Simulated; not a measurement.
# ThSi2 (I4_1/amd): Hubbard U from linear response

What U does linear response give for ThSi2 (I4_1/amd), and how much does it depend on the protocol?

Program: an electronic-structure code. Level of theory: DFT with U by linear response, scalar-relativistic, plane waves, PAW. These are calculated values, not measurements.

1 further run of the same task is left out (set aside as unsound or not needed).

**1. The starting structure**

The structure is tetragonal, space group I4_1/amd (No. 141). Conventional cell: a = 4.119 Å, b = 4.119 Å, c = 14.395 Å, α = 90.00°, β = 90.00°, γ = 90.00°. Th (site symmetry -4m2) has 12 Si at 3.15 to 3.16 Å as nearest neighbours. Around Si (site symmetry 2mm) lie 3 Si at 2.39 to 2.40 Å and 6 Th at 3.15 to 3.16 Å.

Structure file:

```xyz
6
Lattice="-2.0595 2.0595 7.1977 2.0595 -2.0595 7.1977 2.0595 2.0595 -7.1977" Properties=species:S:1:pos:R:3 pbc="T T T"
Th    0.0000    0.0000    0.0000
Th    0.0000    2.0595    3.5988
Si    0.0000    0.0000    6.0001
Si    2.0595    0.0000    2.4013
Si    2.0595    0.0000    4.7964
Si    0.0000    0.0000    8.3952
```

At PBE, an earlier run found 1.11 GPa for this cell of 20.352 Å³/atom (8×8×8 mesh), a metal on this mesh.

All runs below keep this geometry.

**2. PBE, one shot, started from U = 0, 2×2×2 q-mesh, all-electron orthogonalised atomic projectors**

input.yaml

```yaml
crystal:
  lattice:
    - [-2.0594587958, 2.0594587958, 7.1976734339]
    - [2.0594587958, -2.0594587958, 7.1976734339]
    - [2.0594587958, 2.0594587958, -7.1976734339]
  atoms:
    - { symbol: Th, position: [0.0, 0.0, 0.0] }
    - { symbol: Th, position: [0.75, 0.25, 0.5] }
    - { symbol: Si, position: [0.4168105374, 0.4168105374, 0.0] }
    - { symbol: Si, position: [0.1668105374, 0.6668105374, 0.5] }
    - { symbol: Si, position: [0.3331894626, 0.8331894626, 0.5] }
    - { symbol: Si, position: [0.5831894626, 0.5831894626, 0.0] }
basis:
  ecutwfc: 420
  ecutrho_ratio: 4
kpoints:
  mp_grid: { grid: [8, 8, 8] }
hamiltonian:
  xc: pbe
  hubbard:
    sites: [{ species: Th, l: f, u_eff: linear-response }]
    lr: { qmesh: [2, 2, 2] }
scf:
  occupations: { method: gaussian, width: 0.05 }
output:
  forces: true
  stress: true
  eigenvalues: true
  populations: true
  hubbard: { sites: [{ species: Th, l: f }] }
  dos: { projected: true, de: 0.02 }
  write_density: true
  write_potential: true
  elf: true
  volumetric_format: npy
```

Started as:

```
$ dft run input.yaml --threads 8 --pin off --max-ram 12288MiB --backend cpu --events-out ev --progress --plain --runs-dir out
```

The log of the run:

```text
Warning: output.stress: scf.convergence.dr2_threshold = 1e-7 eV (the SCF's general default) is looser than the 6e-10 eV advised for a printed stress (1e-10 eV for each atom of the cell: 6). What an SCF threshold leaves in a stress goes as its square root, and in the free energy as the threshold itself, and one threshold admits the most on a small cell: of the crystals measured, under no hybrid functional and no lock of the moments, on runs that ended without the residual-converged pass, on stresses that held no estimate of that error, the worst erred by over 100 MPa in a component at 1e-7 eV an atom and by under 5 at 1e-10. Set scf.convergence.dr2_threshold to 6e-10 eV or tighter. The threshold is an SCF's pass mark: one that does not reach it within its budget of iterations ends unconverged, or closes short of it on a stop that the run arms, and scf.convergence.dr2_threshold's page says what that costs each kind of run
Warning: RAYON_NUM_THREADS=8 ignored (pool sized by the plan → 8); use --threads N
basis.fft_grid_basis auto: the FFT boxes are laid along the combinations [[1, -1, 0], [0, 1, 0], [1, 0, 1]] of the cell's own vectors, 5.825, 7.765 and 4.119 Å long. The dense box has 40×54×30 points. Along the cell's own vectors, as sized, it would have 54×54×54, 2.43 times as many. Of the 16 symmetry operations that the crystal satisfies within crystal.symmetry.tolerance (time reversal apart; of a slab, those that keep its plane) the dense box along the cell's own vectors carries 16, and the one as laid loses 14 of those. basis.fft_grid_basis: typed keeps the cell's own vectors: state it where this run's energies or levels are differenced outside the engine with another run's, or held beside a run that keeps those vectors. Those combinations have planes normal to reciprocal vector 3, as the cell's own vectors have. Each planar average written beside output.write_density, output.write_potential has a row for each plane of the box: 30. The volumetric files lie along those combinations, not along the cell's own vectors: a cube or XSF file states them, and fields.json those of NumPy files.
Th: projections on atomic orbitals take those of the free atom [Xe 4f14 5d10] 5f0 6s2 6p6 6d2 7s2, of charge +0.00 (hamiltonian.pseudopotentials.projection_atoms); the dataset's partial waves leave at most 9.8e-5 of an orbital's norm unspanned inside its sphere
Si: projections on atomic orbitals take those of the free atom [Ne] 3s2 3p2, of charge +0.00 (hamiltonian.pseudopotentials.projection_atoms); the dataset's partial waves leave at most 6.1e-8 of an orbital's norm unspanned inside its sphere
Engine: dft, aarch64-unknown-linux-gnu
Pseudopotentials: kind: paw
Pseudopotential: Th, paw, valence charge 12, recommended cutoff 420 eV (normal), Th.paw
Pseudopotential: Si, paw, valence charge 4, recommended cutoff 420 eV (normal), Si.paw
Functional definition: PBE
  parameter kappa = 0.804
  parameter beta = 0.06672455060314922
  exchange = pbe_x(kappa = kappa, mu = beta*pi^2/3)
  correlation = pbe_c(beta = beta)
davidson cushion auto → on  (block headroom 6 < Hubbard manifold empty extent 14; pin scf.eigensolver.cushion to override)
LR-U cycle 1: input U_eff = [0.000, 0.000] eV
Crystal: 6 atoms, lattice volume = 122.112 Å³
Basis set: ecut = 420 eV, 2365 PW (Γ), FFT grids on a1−a2, a2, a1+a3, exchange–correlation on 80×108×60 points (8 copies of the dense FFT grid, shifted against one another)
Bands: 26, of which v1, the nominal top of the filled ones, is band 20 counted from 1 (19 counted from 0)
Symmetry: 16 space group operations
Space group: I41/amd (ITA 141), of the structure as read, at distance tolerance 5.0e-5 Å
k-points: 59 of 512
Non-local potential: Th, projectors of the file, l = 0: 3, l = 1: 2, l = 2: 2, l = 3: 3
Non-local potential: Si, projectors of the file, l = 0: 2, l = 1: 2, l = 2: 2
PAW form: soft (Blöchl's): semilocal exchange-correlation on the pseudo side does not see the compensation charge
PAW one-centre angular grid: Th, 590 points (default); XC on 64 Gauss nodes
PAW one-centre angular grid: Si, 110 points (default); XC on 64 Gauss nodes
Initial density: superposition of atomic densities (chi_scale 0.1, normalization cell, long waves of neutral atoms under a Hubbard term (reshape's long-wave potential 0.00 eV rms, cloud 3.17 Å wide))
Initial wavefunctions: pseudopotential atomic-orbital guess
Functional: x = pbe(κ = 0.804, μ = 0.2195149727645171), c = pbe(β = 0.06672455060314922)
iter 1 solved again at ethr=1.78e-3 eV; its pass at ethr=1.00e-1 eV (dr2=7.11e-1 eV) is discarded
SCF iter   1: F=—  HF=-29014.416637 eV  |F-HF|=—  |Δ(HF+E_count)|=         —  Δρ=2.26e-2  dr2=7.19e-1  ethr=1.78e-3  ⟨swp⟩=5.0  Hψ=10827  notcnv=0
preconditioner: auto → Kerker (q_TF=auto, 2.265 Å⁻¹)  [metal: Δε(μ)=0.005 eV  Ē_g=10.129 eV  σ=0.050 eV  W_gap=0.06  n_scr=24 (ndim 8)  ℏωp=20.2 eV  f_vac=0.000  D(μ)=4.12/eV (n_scr^D=32)]
SCF iter   2: F=—  HF=-29014.288722 eV  |F-HF|=—  |Δ(HF+E_count)|=   1.28e-1  Δρ=1.42e-2  dr2=2.93e-1  ethr=1.78e-3  ⟨swp⟩=2.1  Hψ=3427  notcnv=0  defer=4
SCF iter   3: F=—  HF=-29014.255717 eV  |F-HF|=—  |Δ(HF+E_count)|=   3.30e-2  Δρ=4.55e-3  dr2=5.96e-2  ethr=7.32e-4  ⟨swp⟩=6.5  Hψ=5687  notcnv=0  defer=21
SCF iter   4: F=—  HF=-29014.242212 eV  |F-HF|=—  |Δ(HF+E_count)|=   1.35e-2  Δρ=1.78e-3  dr2=7.96e-3  ethr=1.49e-4  ⟨swp⟩=5.2  Hψ=4587  notcnv=0  defer=9
iter 5 solved again at ethr=1.03e-7 eV; its pass at ethr=1.99e-5 eV (dr2=4.10e-5 eV) is discarded
SCF iter   5: F=—  HF=-29014.241513 eV  |F-HF|=—  |Δ(HF+E_count)|=   6.99e-4  Δρ=1.83e-4  dr2=3.28e-5  ethr=1.03e-7  ⟨swp⟩=5.5  Hψ=11137  notcnv=0
eigensolver tolerance schedule: the retry pair's looser diagonalisation over-reported the residual by 0.25 of it (diagonalisation noise at 0.25 of the residual, at the tolerance the schedule requests for it); recorded, not acted on — ethr = c·dr2/N_el stays at c = 1.0e-1
SCF iter   6: F=—  HF=-29014.241521 eV  |F-HF|=—  |Δ(HF+E_count)|=   7.46e-6  Δρ=6.22e-5  dr2=8.01e-6  ethr=8.21e-8  ⟨swp⟩=2.0  Hψ=3093  notcnv=0
SCF iter   7: F=—  HF=-29014.241520 eV  |F-HF|=—  |Δ(HF+E_count)|=   9.88e-7  Δρ=1.15e-5  dr2=3.44e-7  ethr=2.00e-8  ⟨swp⟩=5.0  Hψ=3562  notcnv=0
SCF iter   8: F=—  HF=-29014.241520 eV  |F-HF|=—  |Δ(HF+E_count)|=   1.87e-7  Δρ=3.94e-6  dr2=2.07e-8  ethr=8.59e-10  ⟨swp⟩=5.5  Hψ=5687  notcnv=0
[... 1 line left out ...]
SCF iter  10: F=—  HF=-29014.241520 eV  |F-HF|=—  |Δ(HF+E_count)|=  2.62e-10  Δρ=1.94e-7  dr2=8.37e-11  ethr=2.51e-12  ⟨swp⟩=5.1  Hψ=5127  notcnv=0  defer=1
SCF iter  11: F=—  HF=-29014.241520 eV  |F-HF|=—  |Δ(HF+E_count)|=  3.64e-12  Δρ=8.91e-8  dr2=2.36e-11  ethr=1.00e-12  ⟨swp⟩=2.1  Hψ=3098  notcnv=0
SCF iter  12: F=-29014.241520 eV  HF=-29014.241520 eV  |F-HF|=3.64e-12  |Δ(HF+E_count)|=  1.82e-11  Δρ=3.03e-8  dr2=3.06e-12  ethr=1.00e-12  ⟨swp⟩=2.0  Hψ=3091  notcnv=0
SCF 1 converged in 12 iterations: F = -29014.241520 eV  dr2 = 3.06e-12
LR-U reference ψ shed before the perturbed-orbit SCFs — 0.05 GiB of wavefunction and exchange-operator storage released
NSCF: frozen V_eff on 59 k-points
NSCF: frozen V_eff on 300 k-points
DFPT response loops at q = (0, -0.5, 0) (fractional): preconditioner auto → Kerker (q_TF=auto, 2.265 Å⁻¹) (partly filled bands, converged f_vac=0.000); β = 1.00, the filter's whole step (`scf.mixing.beta` (0.50) is not read by the response loops under this deck's `scf.mixing.preconditioner`; to damp them name `kerker` or `kerker_dos`, under which they read `scf.mixing.beta`, and type it under 1.00, their step now; both keys bind the ground state too); Broyden in place of MSR1
NSCF: frozen V_eff on 190 k-points
DFPT response loops at q = (0, 0, -0.5) (fractional): mixed as the last ones told, above
NSCF: frozen V_eff on 59 k-points
DFPT response loops at q = (0, 0, 0) (fractional): mixed as the last ones told, above
NSCF: frozen V_eff on 118 k-points
DFPT response loops at q = (-0.5, -0.5, -0.5) (fractional): mixed as the last ones told, above
LR-U cycle 1: largest |computed − input| of the U and V asked for = 2.2351 eV
LR-U result after 1 cycle(s), on the 2×2×2 q mesh at shift [0, 0, 0]:
  orbit [0, 1]: n₀ = 0.6623, χ₀ = -0.3912 eV⁻¹, χ = -0.2083 eV⁻¹, U = 2.235 eV (written back: yes)
  q = [0.0000, 0.0000, 0.0000], weight 0.1250: sites [0] shifted on 59 pairs of k-points with 26 bands, 4 passes, the loops' stops and last bands leave some 1.2e-4 eV⁻¹ in χ
  q = [0.0000, 0.0000, -0.5000], weight 0.2500: sites [0] shifted on 95 pairs of k-points with 26 bands, 4 passes, the loops' stops and last bands leave some 1.4e-4 eV⁻¹ in χ
  q = [0.0000, -0.5000, 0.0000], weight 0.5000: sites [0] shifted on 150 pairs of k-points with 26 bands, 4 passes, the loops' stops and last bands leave some 1.4e-4 eV⁻¹ in χ
  q = [-0.5000, -0.5000, -0.5000], weight 0.1250: sites [0] shifted on 59 pairs of k-points with 26 bands, 4 passes, the loops' stops and last bands leave some 1.4e-4 eV⁻¹ in χ
SCF iter   1: F=—  HF=-29013.385446 eV  |F-HF|=—  |Δ(HF+E_count)|=         —  Δρ=2.65e-2  dr2=1.25e0  ethr=3.10e-3  ⟨swp⟩=7.3  Hψ=8539  notcnv=0
preconditioner: auto → Kerker (q_TF=auto, 2.265 Å⁻¹)  [metal: Δε(μ)=0.015 eV  Ē_g=10.532 eV  σ=0.050 eV  W_gap=0.17  n_scr=24 (ndim 8)  ℏωp=20.2 eV  f_vac=0.000  D(μ)=3.95/eV (n_scr^D=32)]
SCF iter   2: F=—  HF=-29013.131359 eV  |F-HF|=—  |Δ(HF+E_count)|=   2.54e-1  Δρ=1.58e-2  dr2=3.94e-1  ethr=3.10e-3  ⟨swp⟩=3.3  Hψ=2668  notcnv=0  defer=77
SCF iter   3: F=—  HF=-29013.011372 eV  |F-HF|=—  |Δ(HF+E_count)|=   1.20e-1  Δρ=2.24e-3  dr2=5.03e-3  ethr=9.86e-4  ⟨swp⟩=4.7  Hψ=3227  notcnv=0  defer=77
SCF iter   4: F=—  HF=-29013.011733 eV  |F-HF|=—  |Δ(HF+E_count)|=   3.61e-4  Δρ=3.66e-4  dr2=1.67e-4  ethr=1.26e-5  ⟨swp⟩=2.1  Hψ=2228  notcnv=0  defer=77
SCF iter   5: F=—  HF=-29013.011707 eV  |F-HF|=—  |Δ(HF+E_count)|=   2.57e-5  Δρ=4.92e-5  dr2=3.24e-6  ethr=4.19e-7  ⟨swp⟩=2.5  Hψ=2549  notcnv=0  defer=77
SCF iter   6: F=—  HF=-29013.011710 eV  |F-HF|=—  |Δ(HF+E_count)|=   3.15e-6  Δρ=1.11e-5  dr2=2.08e-7  ethr=8.10e-9  ⟨swp⟩=2.9  Hψ=2778  notcnv=0  defer=77
SCF iter   7: F=-29013.011710 eV  HF=-29013.011710 eV  |F-HF|=1.10e-8  |Δ(HF+E_count)|=   2.74e-9  Δρ=2.55e-6  dr2=1.61e-8  ethr=2.50e-10  ⟨swp⟩=17.6  Hψ=13321  notcnv=0
SCF 2 converged in 7 iterations: F = -29013.011710 eV  dr2 = 1.61e-8
SCF converged after 7 iterations
Free energy (F): -29013.011710 eV
Harris-Foulkes:  -29013.011710 eV  (|F-HF|=1.10e-8)
Internal energy: -29013.005170 eV  (E = F + TS)
E sigma→0 (E₀):  -29013.008440 eV
Entropy (-TS):   -0.006540 eV (-1.090 meV/atom)
Fermi energy:    13.508797 eV
--- Per-component energies (eV) ---
  E_band       = 53.148329
  E_kinetic    = 618.634006
  E_local      = -704.311936  (includes V_loc(G=0)·N_el)
  E_nonlocal   = 415.399359
  E_hartree    = 185.956480
  E_xc         = -1004.236445
  E_vxc        = -549.794059  (∫ρ·V_xc dr)
  E_hubbard    = 1.059765  (on-site DFT+U / exact-exchange correction)
  E_vhub       = 1.018107  (the Hubbard potential's part of the band-sum identity)
  E_paw        = -26145.629012  (= ΣΔE_a)
  E_vpaw       = -99.707260  (= ΣTr[D̂ρ^β])
  E_aug_tail   = 0.000024  (compensation charges beyond the density's cutoff)
  E_ewald      = -2379.877410
  E_smearing   = -0.006540  (= −TS)
  E_closure    = -0.000000  (closes the sum)
  Σ components = -29013.011710   (vs F -29013.011710, Δ=0.00e0)
--- Forces (eV/Å), atoms counted from 1 ---
  atom   1  Th     0.00000000    -0.00000000     0.00000000
  atom   2  Th     0.00000000    -0.00000000     0.00000000
  atom   3  Si     0.00000000     0.00000000    -0.05308353
  atom   4  Si     0.00000000    -0.00000000    -0.05308353
  atom   5  Si     0.00000000     0.00000000     0.05308353
  atom   6  Si     0.00000000     0.00000000     0.05308353
  max |Σ_I F_I| component: 1.39e-17 eV/Å
--- Stress (GPa, compression-positive) ---
        2.543172       0.000000      -0.000000
        0.000000       2.543172      -0.000000
        0.000000      -0.000000       2.700021
  P = ⅓ Tr σ = 2.5955 GPa (25.955 kbar)
--- Band table (eV; the first three rows and the last of 59) ---
  k-point 0: bands = ["-26.4887", "-26.4639", "-4.9359", "-4.2936", "-4.2936", "-4.2787", "-4.2787", "-4.2224", "1.5516", "4.4193", "4.7078", "9.7964", "9.7964", "9.8217", "10.3053", "10.8605", "10.8605", "11.7790", "12.2226", "12.5078", "13.4848", "14.2483", "14.2483", "14.3948", "14.3948", "14.6534"]
  k-point 1: bands = ["-26.4836", "-26.4606", "-4.8784", "-4.3978", "-4.3820", "-4.3707", "-4.3424", "-4.2039", "1.9633", "4.3757", "5.0072", "8.7320", "8.9167", "9.7589", "10.1322", "11.0761", "11.5938", "12.1124", "12.3635", "12.3749", "12.9405", "13.8199", "14.0042", "14.7523", "14.7573", "15.1547"]
  k-point 2: bands = ["-26.4709", "-26.4533", "-4.7451", "-4.6021", "-4.5458", "-4.5209", "-4.4789", "-4.2133", "2.8112", "4.4272", "5.0076", "8.0537", "8.1630", "8.7923", "9.7727", "11.1901", "11.3008", "11.8747", "12.5232", "12.6439", "13.2511", "13.8177", "15.3342", "15.3768", "15.6331", "15.6604"]
  k-point 58: bands = ["-26.4763", "-26.4763", "-4.6057", "-4.6057", "-4.3513", "-4.3513", "-4.2192", "-4.2192", "2.4876", "2.4876", "7.2498", "7.2498", "9.7561", "9.7561", "10.5899", "10.5899", "10.8370", "10.8370", "13.5671", "13.5671", "14.0887", "14.0887", "14.9588", "14.9588", "15.0261", "15.0261"]
Occupation matrices written to <dir>
--- Löwdin populations: 6 sites ---
  site symbol       q [e]
     0     Th     11.8796
     1     Th     11.8796
     2     Si      3.9759
     3     Si      3.9759
     4     Si      3.9759
     5     Si      3.9759
  spilling = 0.008435 (of n_electrons = 40.000000)
--- Occupation matrices: 2 shells (run DFT+U table (all-electron-ortho-atomic); ε = 2.00e-2, under-converged) ---
  Th0 f_5F: site group D2d (-42m)
  Th0 f_5F -      Tr n = 0.2464  λ = 0.025 0.025 0.028 0.035 0.040 0.040 0.053  [7× z3 0.14 E(0.57)]
  Th1 f_5F: site group D2d (-42m)
  Th1 f_5F -      Tr n = 0.2464  λ = 0.025 0.025 0.028 0.035 0.040 0.040 0.053  [7× z3 0.14 E(0.57)]
  Tr n, λ and their labels are of the run-group-symmetrised matrices; stabiliser: 32 of 32 elements of G0×{1,Θ} (closed), max defect 1.6e-16 at τ = 4.5e-3
```

It took 49 s on 8 threads of Arm Neoverse V1, shared host; peak memory 1.6 GiB.

Result: volume 20.352 Å³/atom, pressure 2.60 GPa, a metal on this mesh.

U = χ0⁻¹ − χ⁻¹ is taken from the full response matrices; their on-site elements and the result:

| shell on atoms | occupation in the state that responds | χ0 (1/eV) | χ (1/eV) | U (eV) |
| --- | --- | --- | --- | --- |
| Th 1, 2 | 0.66 | -0.391 | -0.208 | 2.24 |

The density of states, summed over windows 1 eV wide (Fermi level at zero):

```csv
from,to,total,Si 3p,Th 6d,Th 5f,Si 3s
-7,-6,1.32,0.65,0.15,0.03,0.40
-6,-5,0.69,0.38,0.10,0.01,0.14
-5,-4,3.53,2.44,0.58,0.06,0.14
-4,-3,2.52,1.63,0.54,0.05,0.06
-3,-2,4.88,2.46,1.96,0.12,0.09
-2,-1,1.54,0.49,0.75,0.12,0.11
-1,0,3.27,1.01,1.07,0.52,0.44
```

Below -7 eV the file holds 3.9 more states, down to its end at -10 eV.

(Continued in part 2 of 4.)
